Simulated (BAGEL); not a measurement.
**C4N2 (2-butynedinitrile): HF/3-21G (density fitting with qzvpp-jkfit)**

Aim: the electronic atomisation energy of C4N2 (2-butynedinitrile) at HF/3-21G (density fitting with qzvpp-jkfit), from 3 runs. 

The results are computed with BAGEL 1.2.2.

14 further runs of the same task are left out: 6 that didn't finish, 8 set aside as unsound or not needed.

**1. The system as given**

C4N2 has 6 atoms, charge 0, and is taken as a singlet. As SMILES, `N#CC#CC#N`. The shape is that of a GFN2-xTB optimisation.

Bond lengths: N1–C2 1.149 Å, C2–C3 1.359 Å, C3–C4 1.215 Å, C4–C5 1.359 Å, C5–N6 1.149 Å. Angles: N1–C2–C3 179.7°, C2–C3–C4 179.5°, C3–C4–C5 179.3°, C4–C5–N6 179.9°.

**2. A single-point energy at HF/3-21G (density fitting with qzvpp-jkfit)**

job.json

```json
{ "bagel": [

{
  "title": "molecule",
  "basis": "3-21g",
  "df_basis": "qzvpp-jkfit",
  "angstrom": true,
  "geometry": [
    { "atom": "N", "xyz": [    0.017410,   -3.015110,    0.784650 ] },
    { "atom": "C", "xyz": [    0.011690,   -1.902480,    0.497960 ] },
    { "atom": "C", "xyz": [    0.004600,   -0.587980,    0.153080 ] },
    { "atom": "C", "xyz": [   -0.008180,    0.589410,   -0.147320 ] },
    { "atom": "C", "xyz": [   -0.011200,    1.903060,   -0.495720 ] },
    { "atom": "N", "xyz": [   -0.014320,    3.013100,   -0.792650 ] }
  ]
},
{
  "title": "hf",
  "charge": 0
},
{
  "title": "print",
  "file": "orbitals.molden",
  "orbitals": true
}

]}
```

Launch:

```sh
$ BAGEL_NUM_THREADS=1 BAGEL job.json > job.out
```

Standard output:

```text
* using 1 threads per process

  ===============================================================
  ===============================================================

  *** Geometry ***

  { "atom" : "N", "xyz" : [      0.032900,     -5.697732,      1.482774 ] },
  { "atom" : "C", "xyz" : [      0.022091,     -3.595166,      0.941008 ] },
  { "atom" : "C", "xyz" : [      0.008693,     -1.111121,      0.289279 ] },
  { "atom" : "C", "xyz" : [     -0.015458,      1.113823,     -0.278394 ] },
  { "atom" : "C", "xyz" : [     -0.021165,      3.596262,     -0.936775 ] },
  { "atom" : "N", "xyz" : [     -0.027061,      5.693934,     -1.497891 ] },

  Number of auxiliary basis functions:      454

  Since a DF basis is specified, we compute 2- and 3-index integrals:
    o Being stored without compression. Storage requirement is 0.011 GB

  Number of basis functions:       54
  Number of electrons      :       38

    * METHOD: MOLECULE                             0.15

  *** RHF ***

  === Nuclear Repulsion ===
   144.6120979733

      * DIIS with orbital gradients will be used.

  === RHF iteration (3-21g) ===
      0       -258.59532051          0.03014390           0.03
      1       -258.62664164          0.03138833           0.03
      2       -258.81942758          0.00258595           0.03
      3       -258.82292534          0.00038209           0.03
      4       -258.82301341          0.00012127           0.03
      5       -258.82302165          0.00002953           0.03
      6       -258.82302196          0.00000588           0.03
      7       -258.82302197          0.00000327           0.03
      8       -258.82302197          0.00000120           0.03
      9       -258.82302197          0.00000016           0.03
     10       -258.82302197          0.00000005           0.03
     11       -258.82302197          0.00000003           0.03
     12       -258.82302197          0.00000001           0.03
    * SCF iteration converged.

    * Permanent dipole moment:
           (    0.001781,    -0.001181,    -0.004835) a.u.

    * METHOD: HF                                   0.47

    * METHOD: PRINT                                0.01

  ===============================================================
```

Run time: 0.75 s. Hardware: 1 thread of Arm Neoverse V1, shared host.

**3. The C atom, same level**

input.json

```json
{ "bagel": [

{
  "title": "molecule",
  "basis": "3-21g",
  "df_basis": "qzvpp-jkfit",
  "angstrom": true,
  "geometry": [
    { "atom": "C", "xyz": [       0.000000,       0.000000,       0.000000 ] }
  ]
},

{ "title": "uhf", "nopen": 2 },

{ "title": "print", "file": "orbitals.molden", "orbitals": true }

]}
```

Run the same way, it converges to -37.48108 Eh (log not shown).

**4. The N atom, same level**

calc.json

```json
{ "bagel": [

{
  "title": "molecule",
  "basis": "3-21g",
  "df_basis": "qzvpp-jkfit",
  "angstrom": true,
  "geometry": [
    { "atom": "N", "xyz": [       0.000000,       0.000000,       0.000000 ] }
  ]
},

{
  "title": "uhf",
  "nopen": 3
},

{
  "title": "print",
  "file": "orbitals.molden",
  "orbitals": true
}

]}
```

Run the same way, it converges to -54.10535 Eh (log not shown).

**5. Results**

Level: HF/3-21G (density fitting with qzvpp-jkfit).

| quantity | value |
| --- | --- |
| molecule: total energy | -258.82302 Eh |
| molecule: dipole moment | 0.01 D |
| molecule: HOMO energy | -11.87 eV |
| molecule: LUMO energy | 0.84 eV |
| molecule: HOMO–LUMO gap | 12.71 eV |
| C atom: total energy | -37.48108 Eh |
| C atom: dipole moment | 0.00 D |
| C atom: ⟨S²⟩ | 2.001 |
| N atom: total energy | -54.10535 Eh |
| N atom: dipole moment | 0.00 D |
| N atom: ⟨S²⟩ | 3.752 |
| electronic atomisation energy | 18.721 eV |

**Reading.** Taking the molecule apart into free atoms costs 18.72 eV (1806 kJ/mol), before zero-point energy and without spin-orbit coupling. Hartree–Fock lacks the correlation of the bonding pairs, which as a rule makes this value much too low; in minimal bases other errors can mask that. The basis has no polarisation functions, which makes bonds too weak.
